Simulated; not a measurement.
# Si2GeC3: one candidate of a structure search, part 2 of 4

Where does this trial cell of Si2GeC3 go when cell and atoms are let free?

DFT PBE, scalar-relativistic, plane waves, PAW. Earlier steps stand in the parts before.

## (3) Rough relaxation on the coarse mesh

input.yaml

```yaml
crystal:
  lattice:
    - [4.49236617, 0.0, 0.0]
    - [-2.24618308, 3.89050322, 0.0]
    - [0.0, 0.0, 9.02190183]
  atoms:
    - { symbol: Si, position: [0.33333333, 0.66666667, 0.5] }
    - { symbol: Si, position: [0.66666667, 0.33333333, 0.5] }
    - { symbol: Ge, position: [0.0, 0.0, 0.5] }
    - { symbol: C, position: [0.33333333, 0.66666667, 0.0] }
    - { symbol: C, position: [0.66666667, 0.33333333, 0.0] }
    - { symbol: C, position: [0.0, 0.0, 0.0] }
basis:
  ecutwfc: 420
kpoints:
  mp_grid: { grid: [6, 6, 2] }
hamiltonian:
  xc: pbe
scf:
  occupations: { method: gaussian, width: 0.1 }
  lower_state_search: "off"
output:
  forces: true
  stress: true
  eigenvalues: true
relax:
  adjacent_minimum: "off"
  f_tol: 0.04
  max_steps: 70
  cell: { stress_tol: 0.4 }
```

Command:

```console
> dft run input.yaml --threads 1 --pin off --max-ram 2560MiB --backend cpu --events-out ev --progress --plain --runs-dir out
```

What it wrote:

```text
Warning: RAYON_NUM_THREADS=1 ignored (pool sized by the plan → 1); use --threads N
Engine: dft, aarch64-unknown-linux-gnu
Pseudopotentials: kind: paw
Pseudopotential: Si, paw, valence charge 4, recommended cutoff 420 eV (normal), Si.paw
Pseudopotential: Ge, paw, valence charge 14, recommended cutoff 420 eV (normal), Ge.paw
Pseudopotential: C, paw, valence charge 4, recommended cutoff 420 eV (normal), C.paw
Functional definition: PBE
  parameter kappa = 0.804
  parameter beta = 0.06672455060314922
  exchange = pbe_x(kappa = kappa, mu = beta*pi^2/3)
  correlation = pbe_c(beta = beta)
Crystal: 6 atoms, lattice volume = 157.681 Å³
Basis set: ecut = 420 eV, 3073 PW (Γ), exchange–correlation on 64×64×128 points (8 copies of the dense FFT grid, shifted against one another)
Bands: 23, of which v1, the nominal top of the filled ones, is band 17 counted from 1 (16 counted from 0)
Symmetry: 24 space group operations
Space group: P6/mmm (ITA 191), of the structure as read, at distance tolerance 5.4e-5 Å
k-points: 14 of 72
Non-local potential: Si, projectors of the file, l = 0: 2, l = 1: 2, l = 2: 2
Non-local potential: Ge, projectors of the file, l = 0: 2, l = 1: 2, l = 2: 3, l = 3: 1
Non-local potential: C, projectors of the file, l = 0: 2, l = 1: 2, l = 2: 1
PAW form: soft (Blöchl's): semilocal exchange-correlation on the pseudo side does not see the compensation charge
PAW one-centre angular grid: Si, 110 points (default); XC on 64 Gauss nodes
PAW one-centre angular grid: Ge, 590 points (default); XC on 64 Gauss nodes
PAW one-centre angular grid: C, 110 points (default); XC on 64 Gauss nodes
Initial density: superposition of atomic densities (neutral atoms: chi_scale 0, normalization atom), corrected by the library's trained network
Initial wavefunctions: pseudopotential atomic-orbital guess
Functional: x = pbe(κ = 0.804, μ = 0.2195149727645171), c = pbe(β = 0.06672455060314922)
SCF iter   1: F=—  HF=-6299.565260 eV  |F-HF|=—  |Δ(HF+E_count)|=         —  Δρ=3.47e-2  dr2=1.76e1  ethr=1.77e-3  ⟨swp⟩=5.1  Hψ=1469  notcnv=0
preconditioner: auto → LDOS  [metal: Δε(μ)=0.095 eV  Ē_g=5.967 eV  σ=0.100 eV  W_gap=0.48  n_scr=24 (ndim 8)  ℏωp=14.5 eV  f_vac=0.164  D(μ)=3.86/eV (n_scr^D=24)  β→1.0]
SCF iter   2: F=—  HF=-6298.627604 eV  |F-HF|=—  |Δ(HF+E_count)|=   9.38e-1  Δρ=1.27e-2  dr2=1.36e-1  ethr=1.77e-3  ⟨swp⟩=2.6  Hψ=544  notcnv=0  defer=8
SCF iter   3: F=—  HF=-6298.600437 eV  |F-HF|=—  |Δ(HF+E_count)|=   2.72e-2  Δρ=2.36e-3  dr2=2.49e-2  ethr=3.99e-4  ⟨swp⟩=3.0  Hψ=635  notcnv=0  defer=4
SCF iter   4: F=—  HF=-6298.603864 eV  |F-HF|=—  |Δ(HF+E_count)|=   3.43e-3  Δρ=3.66e-3  dr2=4.30e-2  ethr=7.31e-5  ⟨swp⟩=2.7  Hψ=537  notcnv=0  defer=4
SCF iter   5: F=—  HF=-6298.600187 eV  |F-HF|=—  |Δ(HF+E_count)|=   3.68e-3  Δρ=7.31e-4  dr2=1.45e-3  ethr=7.31e-5  ⟨swp⟩=2.0  Hψ=343  notcnv=0  defer=4
SCF iter   6: F=—  HF=-6298.600408 eV  |F-HF|=—  |Δ(HF+E_count)|=   2.21e-4  Δρ=3.06e-4  dr2=2.13e-4  ethr=4.25e-6  ⟨swp⟩=2.0  Hψ=538  notcnv=0  defer=4
SCF iter   7: F=—  HF=-6298.600358 eV  |F-HF|=—  |Δ(HF+E_count)|=   5.02e-5  Δρ=1.15e-4  dr2=1.26e-4  ethr=6.28e-7  ⟨swp⟩=2.0  Hψ=380  notcnv=0  defer=4
SCF iter   8: F=—  HF=-6298.600350 eV  |F-HF|=—  |Δ(HF+E_count)|=   8.14e-6  Δρ=1.98e-5  dr2=2.00e-6  ethr=3.71e-7  ⟨swp⟩=1.0  Hψ=310  notcnv=0  defer=4
SCF iter   9: F=—  HF=-6298.600400 eV  |F-HF|=—  |Δ(HF+E_count)|=   4.99e-5  Δρ=6.21e-6  dr2=1.59e-7  ethr=5.89e-9  ⟨swp⟩=2.0  Hψ=488  notcnv=0  defer=4
SCF iter  10: F=-6298.600400 eV  HF=-6298.600400 eV  |F-HF|=2.58e-9  |Δ(HF+E_count)|=   1.22e-8  Δρ=1.52e-6  dr2=5.77e-9  ethr=2.94e-10  ⟨swp⟩=6.6  Hψ=1128  notcnv=0
SCF 1 converged in 10 iterations: F = -6298.600400 eV  dr2 = 5.77e-9
relax step   1: F+E_penalty+E_count = -6298.60039950 eV  Δ(F+E_penalty+E_count) = +0.000e0 eV  max|allowed force component| = 6.168e-17 eV/Å  Δτ_max = 0.0000 Å  P = -8.165 GPa  Ω = 157.681 Å³  (10 SCF iters, dr2 threshold 1.00e-7 eV, accepted)
Crystal: 6 atoms, lattice volume = 141.460 Å³
Basis set: ecut = 420 eV, 2771 PW (Γ), exchange–correlation on 64×64×128 points (8 copies of the dense FFT grid, shifted against one another)
Initial density: handed on by an earlier stage of this run
Initial wavefunctions: those handed on with the density
SCF iter   1: F=—  HF=-6299.659856 eV  |F-HF|=—  |Δ(HF+E_count)|=         —  Δρ=1.01e-2  dr2=1.32e0  ethr=3.10e-3  ⟨swp⟩=9.4  Hψ=1552  notcnv=0
preconditioner: auto → LDOS  [insulator: Δε(μ)=0.142 eV  Ē_g=6.780 eV  σ=0.100 eV  W_gap=0.54  n_scr=24 (ndim 8)  ℏωp=15.3 eV  f_vac=0.110  D(μ)=3.44/eV (n_scr^D=22)  ε∞_Penn≈6.1  β→1.0]
SCF iter   2: F=—  HF=-6302.562373 eV  |F-HF|=—  |Δ(HF+E_count)|=    2.90e0  Δρ=5.76e-2  dr2=4.38e1  ethr=3.10e-3  ⟨swp⟩=2.5  Hψ=610  notcnv=0  defer=10  recentre
SCF iter   3: F=—  HF=-6299.515067 eV  |F-HF|=—  |Δ(HF+E_count)|=    3.05e0  Δρ=5.67e-3  dr2=4.04e-1  ethr=3.10e-3  ⟨swp⟩=2.1  Hψ=607  notcnv=0  defer=6
SCF iter   4: F=—  HF=-6299.458299 eV  |F-HF|=—  |Δ(HF+E_count)|=   5.68e-2  Δρ=1.60e-3  dr2=2.97e-2  ethr=1.19e-3  ⟨swp⟩=1.4  Hψ=441  notcnv=0  defer=1
SCF iter   5: F=—  HF=-6299.454952 eV  |F-HF|=—  |Δ(HF+E_count)|=   3.35e-3  Δρ=1.14e-3  dr2=4.71e-3  ethr=8.73e-5  ⟨swp⟩=1.1  Hψ=328  notcnv=0  defer=2
SCF iter   6: F=—  HF=-6299.454637 eV  |F-HF|=—  |Δ(HF+E_count)|=   3.15e-4  Δρ=3.28e-4  dr2=1.86e-4  ethr=1.39e-5  ⟨swp⟩=1.0  Hψ=310  notcnv=0  defer=2
SCF iter   7: F=—  HF=-6299.454617 eV  |F-HF|=—  |Δ(HF+E_count)|=   2.07e-5  Δρ=2.38e-4  dr2=2.65e-4  ethr=5.48e-7  ⟨swp⟩=2.0  Hψ=536  notcnv=0  defer=2
SCF iter   8: F=—  HF=-6299.454599 eV  |F-HF|=—  |Δ(HF+E_count)|=   1.80e-5  Δρ=1.67e-4  dr2=1.13e-4  ethr=5.48e-7  ⟨swp⟩=1.5  Hψ=322  notcnv=0  defer=2
SCF iter   9: F=—  HF=-6299.454595 eV  |F-HF|=—  |Δ(HF+E_count)|=   3.54e-6  Δρ=1.31e-4  dr2=6.54e-5  ethr=3.32e-7  ⟨swp⟩=1.0  Hψ=310  notcnv=0  defer=2
SCF iter  10: F=—  HF=-6299.454589 eV  |F-HF|=—  |Δ(HF+E_count)|=   5.96e-6  Δρ=4.67e-5  dr2=8.47e-6  ethr=1.92e-7  ⟨swp⟩=1.0  Hψ=310  notcnv=0  defer=2
SCF iter  11: F=—  HF=-6299.454588 eV  |F-HF|=—  |Δ(HF+E_count)|=   7.75e-7  Δρ=1.43e-5  dr2=1.31e-6  ethr=2.49e-8  ⟨swp⟩=1.0  Hψ=310  notcnv=0  defer=2
SCF iter  12: F=-6299.454588 eV  HF=-6299.454588 eV  |F-HF|=7.79e-10  |Δ(HF+E_count)|=   9.72e-8  Δρ=9.02e-7  dr2=1.55e-9  ethr=1.76e-9  ⟨swp⟩=6.9  Hψ=1112  notcnv=0
SCF 2 converged in 12 iterations: F = -6299.454588 eV  dr2 = 1.55e-9
relax step   2: F+E_penalty+E_count = -6299.45458838 eV  Δ(F+E_penalty+E_count) = -8.542e-1 eV  max|allowed force component| = 9.175e-17 eV/Å  Δτ_max = 0.0000 Å  P = -3.800 GPa  Ω = 141.460 Å³  energy of the carried Pulay correction = +7.581e-3 eV  (12 SCF iters, dr2 threshold 6.00e-7 eV, accepted)
Crystal: 6 atoms, lattice volume = 126.665 Å³
Basis set: ecut = 420 eV, 2441 PW (Γ), exchange–correlation on 64×64×128 points (8 copies of the dense FFT grid, shifted against one another)
SCF iter   1: F=—  HF=-6299.765525 eV  |F-HF|=—  |Δ(HF+E_count)|=         —  Δρ=1.11e-2  dr2=1.52e0  ethr=3.10e-3  ⟨swp⟩=8.7  Hψ=1554  notcnv=0
preconditioner: auto → LDOS  [metal: Δε(μ)=0.063 eV  Ē_g=7.154 eV  σ=0.100 eV  W_gap=0.33  n_scr=24 (ndim 8)  ℏωp=16.2 eV  f_vac=0.081  D(μ)=6.32/eV (n_scr^D=50)  β→1.0]
SCF iter   2: F=—  HF=-6299.688765 eV  |F-HF|=—  |Δ(HF+E_count)|=   7.68e-2  Δρ=3.74e-3  dr2=6.25e-2  ethr=3.10e-3  ⟨swp⟩=1.2  Hψ=441  notcnv=0  defer=3
SCF iter   3: F=—  HF=-6299.683889 eV  |F-HF|=—  |Δ(HF+E_count)|=   4.88e-3  Δρ=1.09e-3  dr2=4.66e-3  ethr=1.84e-4  ⟨swp⟩=2.1  Hψ=427  notcnv=0  defer=4
SCF iter   4: F=—  HF=-6299.683568 eV  |F-HF|=—  |Δ(HF+E_count)|=   3.21e-4  Δρ=4.24e-4  dr2=1.17e-3  ethr=1.37e-5  ⟨swp⟩=2.0  Hψ=379  notcnv=0  defer=4
SCF iter   5: F=—  HF=-6299.683366 eV  |F-HF|=—  |Δ(HF+E_count)|=   2.02e-4  Δρ=1.82e-4  dr2=1.16e-4  ethr=3.45e-6  ⟨swp⟩=2.0  Hψ=383  notcnv=0  defer=4
SCF iter   6: F=—  HF=-6299.683341 eV  |F-HF|=—  |Δ(HF+E_count)|=   2.44e-5  Δρ=1.75e-5  dr2=7.37e-7  ethr=3.40e-7  ⟨swp⟩=2.1  Hψ=505  notcnv=0  defer=3
SCF iter   7: F=-6299.683341 eV  HF=-6299.683342 eV  |F-HF|=1.49e-7  |Δ(HF+E_count)|=   3.53e-7  Δρ=5.17e-6  dr2=1.49e-7  ethr=1.76e-9  ⟨swp⟩=7.0  Hψ=1416  notcnv=0
SCF 3 converged in 7 iterations: F = -6299.683341 eV  dr2 = 1.49e-7
relax step   3: F+E_penalty+E_count = -6299.68334139 eV  Δ(F+E_penalty+E_count) = -2.288e-1 eV  max|allowed force component| = 7.247e-17 eV/Å  Δτ_max = 0.0000 Å  P = +0.092 GPa  Ω = 126.665 Å³  energy of the carried Pulay correction = +1.562e-2 eV  (7 SCF iters, dr2 threshold 6.00e-7 eV, accepted)
[... from here on, the SCF cycles and remarks between the steps are left out ...]
relax step   4: F+E_penalty+E_count = -6299.70108405 eV  Δ(F+E_penalty+E_count) = -1.774e-2 eV  max|allowed force component| = 9.098e-17 eV/Å  Δτ_max = 0.0000 Å  P = -0.219 GPa  Ω = 123.882 Å³  energy of the carried Pulay correction = +1.745e-2 eV  (5 SCF iters, dr2 threshold 6.00e-7 eV, accepted)
relax step   5: F+E_penalty+E_count = -6299.74576135 eV  Δ(F+E_penalty+E_count) = -4.468e-2 eV  max|allowed force component| = 1.064e-16 eV/Å  Δτ_max = 0.0000 Å  P = -0.465 GPa  Ω = 117.132 Å³  energy of the carried Pulay correction = +2.189e-2 eV  (7 SCF iters, dr2 threshold 6.00e-7 eV, accepted)
relax step   6: F+E_penalty+E_count = -6299.82186976 eV  Δ(F+E_penalty+E_count) = -7.611e-2 eV  max|allowed force component| = 1.619e-16 eV/Å  Δτ_max = 0.0000 Å  P = -0.377 GPa  Ω = 110.292 Å³  energy of the carried Pulay correction = +2.657e-2 eV  (7 SCF iters, dr2 threshold 6.00e-7 eV, accepted)
relax step   7: F+E_penalty+E_count = -6299.92471351 eV  Δ(F+E_penalty+E_count) = -1.028e-1 eV  max|allowed force component| = 1.002e-16 eV/Å  Δτ_max = 0.0000 Å  P = +0.127 GPa  Ω = 103.864 Å³  energy of the carried Pulay correction = +3.118e-2 eV  (7 SCF iters, dr2 threshold 6.00e-7 eV, accepted)
relax step   8: F+E_penalty+E_count = -6300.15190603 eV  Δ(F+E_penalty+E_count) = -2.272e-1 eV  max|allowed force component| = 7.411e-17 eV/Å  Δτ_max = 0.0000 Å  P = -1.478 GPa  Ω = 98.617 Å³  energy of the carried Pulay correction = +3.520e-2 eV  (7 SCF iters, dr2 threshold 6.00e-7 eV, accepted)
relax step   9: F+E_penalty+E_count = -6300.66703397 eV  Δ(F+E_penalty+E_count) = -5.151e-1 eV  max|allowed force component| = 1.552e-17 eV/Å  Δτ_max = 0.0000 Å  P = -1.958 GPa  Ω = 92.613 Å³  energy of the carried Pulay correction = +3.987e-2 eV  (6 SCF iters, dr2 threshold 6.00e-7 eV, accepted)
relax step  10: F+E_penalty+E_count = -6301.66046134 eV  Δ(F+E_penalty+E_count) = -9.934e-1 eV  max|allowed force component| = 8.192e-17 eV/Å  Δτ_max = 0.0000 Å  P = -4.681 GPa  Ω = 87.492 Å³  energy of the carried Pulay correction = +4.409e-2 eV  (6 SCF iters, dr2 threshold 6.00e-7 eV, accepted)
relax step  11: F+E_penalty+E_count = -6302.81591358 eV  Δ(F+E_penalty+E_count) = -1.155e0 eV  max|allowed force component| = 9.281e-17 eV/Å  Δτ_max = 0.0000 Å  P = -6.186 GPa  Ω = 81.704 Å³  energy of the carried Pulay correction = +4.895e-2 eV  (6 SCF iters, dr2 threshold 6.00e-7 eV, accepted)
relax step  12: F+E_penalty+E_count = -6304.36137660 eV  Δ(F+E_penalty+E_count) = -1.545e0 eV  max|allowed force component| = 7.093e-17 eV/Å  Δτ_max = 0.0000 Å  P = -6.941 GPa  Ω = 75.583 Å³  energy of the carried Pulay correction = +5.427e-2 eV  (7 SCF iters, dr2 threshold 6.00e-7 eV, accepted)
relax step  13: F+E_penalty+E_count = -6306.31166717 eV  Δ(F+E_penalty+E_count) = -1.950e0 eV  max|allowed force component| = 6.399e-17 eV/Å  Δτ_max = 0.0000 Å  P = -5.429 GPa  Ω = 69.546 Å³  energy of the carried Pulay correction = +5.975e-2 eV  (7 SCF iters, dr2 threshold 6.00e-7 eV, accepted)
relax step  14: F+E_penalty+E_count = -6307.95854622 eV  Δ(F+E_penalty+E_count) = -1.647e0 eV  max|allowed force component| = 8.558e-17 eV/Å  Δτ_max = 0.0000 Å  P = +6.455 GPa  Ω = 63.493 Å³  energy of the carried Pulay correction = +6.547e-2 eV  (6 SCF iters, dr2 threshold 6.00e-7 eV, accepted)
relax step  15: F+E_penalty+E_count = -6307.68596979 eV  Δ(F+E_penalty+E_count) = +2.726e-1 eV  max|allowed force component| = 5.474e-17 eV/Å  Δτ_max = 0.0000 Å  P = +26.891 GPa  Ω = 62.369 Å³  energy of the carried Pulay correction = +6.712e-2 eV  (7 SCF iters, dr2 threshold 6.00e-7 eV, rejected (line search))
relax step  16: F+E_penalty+E_count = -6308.38658988 eV  Δ(F+E_penalty+E_count) = -4.280e-1 eV  max|allowed force component| = 1.850e-17 eV/Å  Δτ_max = 0.0000 Å  P = +4.471 GPa  Ω = 65.297 Å³  energy of the carried Pulay correction = +6.407e-2 eV  (9 SCF iters, accepted)
relax step  17: F+E_penalty+E_count = -6308.56515081 eV  Δ(F+E_penalty+E_count) = -1.786e-1 eV  max|allowed force component| = 2.621e-17 eV/Å  Δτ_max = 0.0000 Å  P = +4.037 GPa  Ω = 67.148 Å³  energy of the carried Pulay correction = +6.267e-2 eV  (6 SCF iters, dr2 threshold 6.00e-7 eV, accepted)
relax step  18: F+E_penalty+E_count = -6308.58513720 eV  Δ(F+E_penalty+E_count) = -1.999e-2 eV  max|allowed force component| = 4.086e-17 eV/Å  Δτ_max = 0.0000 Å  P = +0.713 GPa  Ω = 68.542 Å³  energy of the carried Pulay correction = +6.147e-2 eV  (6 SCF iters, dr2 threshold 6.00e-7 eV, accepted)
relax step  19: F+E_penalty+E_count = -6308.58563552 eV  Δ(F+E_penalty+E_count) = -4.983e-4 eV  max|allowed force component| = 1.773e-17 eV/Å  Δτ_max = 0.0000 Å  P = -0.006 GPa  Ω = 68.848 Å³  energy of the carried Pulay correction = +6.121e-2 eV  (6 SCF iters, dr2 threshold 6.00e-7 eV, accepted)
Basis set: ecut = 420 eV, 1315 PW (Γ), exchange–correlation on 64×64×54 points (8 copies of the dense FFT grid, shifted against one another)
Initial wavefunctions: pseudopotential atomic-orbital guess (no wavefunctions were taken with the density)
iter 1 solved again at ethr=4.87e-7 eV; its pass at ethr=3.10e-3 eV (dr2=1.66e-4 eV) is discarded
SCF iter   1: F=—  HF=-6308.578269 eV  |F-HF|=—  |Δ(HF+E_count)|=         —  Δρ=4.14e-4  dr2=1.22e-5  ethr=4.87e-7  ⟨swp⟩=2.5  Hψ=2303  notcnv=0
preconditioner: auto → Resta (q_TF=auto, 2.426 Å⁻¹)  ε∞=4.4  [insulator: Δε(μ)=0.118 eV  Ē_g=14.085 eV  σ=0.100 eV  W_gap=0.54  n_scr=20 (ndim 8)  ℏωp=26.1 eV  f_vac=0.000  D(μ)=3.40/eV (n_scr^D=26)  ε∞_Penn≈4.4]
SCF iter   2: F=—  HF=-6308.578375 eV  |F-HF|=—  |Δ(HF+E_count)|=   1.06e-4  Δρ=2.27e-4  dr2=4.88e-6  ethr=3.60e-8  ⟨swp⟩=2.2  Hψ=542  notcnv=0
SCF iter   3: F=—  HF=-6308.578423 eV  |F-HF|=—  |Δ(HF+E_count)|=   4.84e-5  Δρ=5.03e-5  dr2=1.97e-7  ethr=1.44e-8  ⟨swp⟩=2.4  Hψ=557  notcnv=0
SCF iter   4: F=—  HF=-6308.578423 eV  |F-HF|=—  |Δ(HF+E_count)|=   5.98e-9  Δρ=6.10e-6  dr2=8.37e-9  ethr=5.81e-10  ⟨swp⟩=2.0  Hψ=561  notcnv=0
iter 5 did not close the SCF: its close was put off for the readings that it lacked (scf_convergence_deferred on its scf_iter line)
SCF iter   5: F=-6308.578423 eV  HF=-6308.578423 eV  |F-HF|=6.83e-10  |Δ(HF+E_count)|=   2.39e-8  Δρ=1.10e-6  dr2=3.20e-10  ethr=2.46e-11  ⟨swp⟩=2.6  Hψ=521  notcnv=0
SCF iter   6: F=-6308.578423 eV  HF=-6308.578423 eV  |F-HF|=2.00e-11  |Δ(HF+E_count)|=  8.17e-10  Δρ=1.87e-7  dr2=5.02e-12  ethr=1.00e-12  ⟨swp⟩=2.0  Hψ=972  notcnv=0
SCF 20 converged in 6 iterations: F = -6308.578423 eV  dr2 = 5.02e-12
relax step  20: F+E_penalty+E_count = -6308.57842347 eV  Δ(F+E_penalty+E_count) = +7.212e-3 eV  max|allowed force component| = 2.544e-17 eV/Å  Δτ_max = 0.0000 Å  P = -0.065 GPa  Ω = 68.848 Å³  stress off target by 1.06e-1 GPa  SCF on the basis re-selected at this cell (its energy is not comparable with the rows above)  (6 SCF iters)
basis re-selected at this cell: Δ(F+E_penalty+E_count) = +7.212e-3 eV, ΔP = -0.059 GPa vs the last step (what re-selecting the basis moved, of the pressure what is left beyond the Pulay correction that the steps carried, after the strain that the cell walked since its last selection, with what the two solves' SCF thresholds leave and, on support functions, any second-order correction that the steps lacked; it is no measure of the basis error at this ecutwfc). The dense FFT grid was sized anew with the basis: this SCF ran on 32×32×27 points, the steps before it on 32×32×64, so part of this shift can come from that change (see relax.cell in the input reference). This SCF's stress stands 1.06e-1 GPa from its target on what of the cell is left free (relax.cell.stress_tol is 4.00e-1 GPa) and its largest allowed force component is 2.54e-17 eV/Å (relax.f_tol is 4.00e-2 eV/Å): within both
SCF converged after 6 iterations
Free energy (F): -6308.578423 eV
Harris-Foulkes:  -6308.578423 eV  (|F-HF|=2.00e-11)
Internal energy: -6308.561407 eV  (E = F + TS)
E sigma→0 (E₀):  -6308.569915 eV
Entropy (-TS):   -0.017017 eV (-2.836 meV/atom)
Fermi energy:    10.155357 eV
--- Per-component energies (eV) ---
  E_band       = -50.779374
  E_kinetic    = 438.788524
  E_local      = -2726.446525  (includes V_loc(G=0)·N_el)
  E_nonlocal   = 553.854115
  E_hartree    = 1174.426995
  E_xc         = -326.962376
  E_vxc        = -332.778772  (∫ρ·V_xc dr)
  E_paw        = -3339.176527  (= ΣΔE_a)
  E_vpaw       = -333.051069  (= ΣTr[D̂ρ^β])
  E_aug_tail   = 0.000410  (compensation charges beyond the density's cutoff)
  E_ewald      = -2083.046021
  E_smearing   = -0.017017  (= −TS)
  E_closure    = -0.000000  (closes the sum)
  Σ components = -6308.578423   (vs F -6308.578423, Δ=0.00e0)
--- Forces (eV/Å), atoms counted from 1 ---
  atom   1  Si     0.00000000    -0.00000000     0.00000000
  atom   2  Si     0.00000000     0.00000000     0.00000000
  atom   3  Ge     0.00000000     0.00000000     0.00000000
  atom   4  C     -0.00000000     0.00000000     0.00000000
  atom   5  C      0.00000000    -0.00000000     0.00000000
  atom   6  C      0.00000000     0.00000000     0.00000000
  max |Σ_I F_I| component: 1.39e-17 eV/Å
--- Stress (GPa, compression-positive) ---
       -0.043843      -0.000000       0.000000
       -0.000000      -0.043843       0.000000
        0.000000       0.000000      -0.106204
  P = ⅓ Tr σ = -0.0646 GPa (-0.646 kbar)
--- Band table (eV; the first three rows and the last of 14) ---
  k-point 0: bands = ["-14.5079", "-14.4651", "-14.4651", "-14.3883", "-14.3883", "-5.3720", "0.2006", "0.3846", "3.0962", "3.4417", "5.1401", "5.1401", "5.3200", "5.3200", "6.4617", "6.5844", "11.5465", "11.6035", "11.6035", "11.7719", "11.7719", "12.1532", "13.4501"]
  k-point 1: bands = ["-14.4922", "-14.4647", "-14.4647", "-14.3948", "-14.3948", "-3.2896", "-3.0583", "1.0642", "1.2064", "3.7100", "4.1497", "7.2891", "7.2891", "7.3545", "7.3545", "7.4926", "7.4926", "7.5263", "7.5263", "10.9077", "13.6660", "13.6660", "15.7942"]
  k-point 2: bands = ["-14.5074", "-14.4653", "-14.4642", "-14.3885", "-14.3883", "-5.1370", "-0.3723", "0.0098", "3.2877", "3.6285", "4.0240", "4.7234", "6.2621", "6.4098", "6.8509", "7.2008", "9.5566", "10.6844", "10.8616", "12.6188", "13.0023", "13.2057", "13.2134"]
  k-point 13: bands = ["-14.4897", "-14.4633", "-14.4633", "-14.3958", "-14.3958", "-1.1251", "-0.9218", "-0.9218", "-0.5815", "0.2628", "0.2628", "7.8085", "7.9209", "7.9209", "8.4396", "8.4396", "8.6845", "12.2991", "12.3417", "12.3417", "14.1475", "14.1475", "14.2444"]
--- Relaxed structure (19 steps of the walk, 18 accepted, 1 SCFs on fresh bases) ---
  F+E_penalty+E_count = -6308.57842347 eV   max|allowed force component| = 2.544e-17 eV/Å   (the final SCF, on the basis selected at the relaxed cell)
  cell:  # Å, volume = 68.8484 Å³
    - [4.521043524423111, -2.9051792209224548e-9, 0.0]
    - [-2.260521759695597, 3.9153385452181357, 0.0]
    - [0.0, 0.0, 3.8894274767262527]
  atoms:
    - { symbol: Si, position: [0.33333333333333337, 0.6666666666666667, 0.5] }
    - { symbol: Si, position: [0.6666666666666667, 0.33333333333333337, 0.5] }
    - { symbol: Ge, position: [-5.3718033747711735e-34, -7.933644522588698e-35, 0.5] }
    - { symbol: C, position: [0.33333333333333337, 0.6666666666666667, 0.0] }
    - { symbol: C, position: [0.6666666666666667, 0.33333333333333337, 0.0] }
    - { symbol: C, position: [1.6207225984762692e-33, -4.497737206098209e-34, 0.0] }
```

Wall time 81 s (1 thread of Arm Neoverse V1, shared host); peak memory 0.4 GiB.

Step by step:

| step | E - E(step 1) (eV/cell) | largest force component (eV/Å) | pressure (GPa) | volume (Å³) |
| --- | --- | --- | --- | --- |
| 1 | 0.0000 | 0.0000 | -8.16 | 157.68 |
| 2 | -0.8542 | 0.0000 | -3.80 | 141.46 |
| 3 | -1.0829 | 0.0000 | 0.09 | 126.67 |
| 4 | -1.1007 | 0.0000 | -0.22 | 123.88 |
| 5 | -1.1454 | 0.0000 | -0.47 | 117.13 |
| 6 | -1.2215 | 0.0000 | -0.38 | 110.29 |
| 7 | -1.3243 | 0.0000 | 0.13 | 103.86 |
| 8 | -1.5515 | 0.0000 | -1.48 | 98.62 |
| 9 | -2.0666 | 0.0000 | -1.96 | 92.61 |
| 10 | -3.0601 | 0.0000 | -4.68 | 87.49 |
| 11 | -4.2155 | 0.0000 | -6.19 | 81.70 |
| 12 | -5.7610 | 0.0000 | -6.94 | 75.58 |
| 13 | -7.7113 | 0.0000 | -5.43 | 69.55 |
| 14 | -9.3581 | 0.0000 | 6.46 | 63.49 |
| 15 | -9.0856 | 0.0000 | 26.89 | 62.37 |
| 16 | -9.7862 | 0.0000 | 4.47 | 65.30 |
| 17 | -9.9648 | 0.0000 | 4.04 | 67.15 |
| 18 | -9.9847 | 0.0000 | 0.71 | 68.54 |
| 19 | -9.9852 | 0.0000 | -0.01 | 68.85 |
| 20 | -9.9780 | 0.0000 | -0.06 | 68.85 |

Step 1 is the start. Step 20 repeats the geometry before it on a plane-wave basis chosen anew for that cell, so its energy need not be comparable with the rows above. Step 15 was tried and not accepted.

|  | before | after | change |
| --- | --- | --- | --- |
| a (Å) | 4.492 | 4.521 | +0.6 % |
| b (Å) | 4.492 | 4.521 | +0.6 % |
| c (Å) | 9.022 | 3.889 | -56.9 % |
| volume (Å³/atom) | 26.28 | 11.47 | -56.3 % |
| shortest distance (Å) | 2.594 | 1.945 | -25.0 % |
| space group (0.01 Å) | P6/mmm | P6/mmm | same |

Forces and stress were held to the start's 24 operations: a distortion of lower symmetry was not tested.

[end of part 2 of 4]
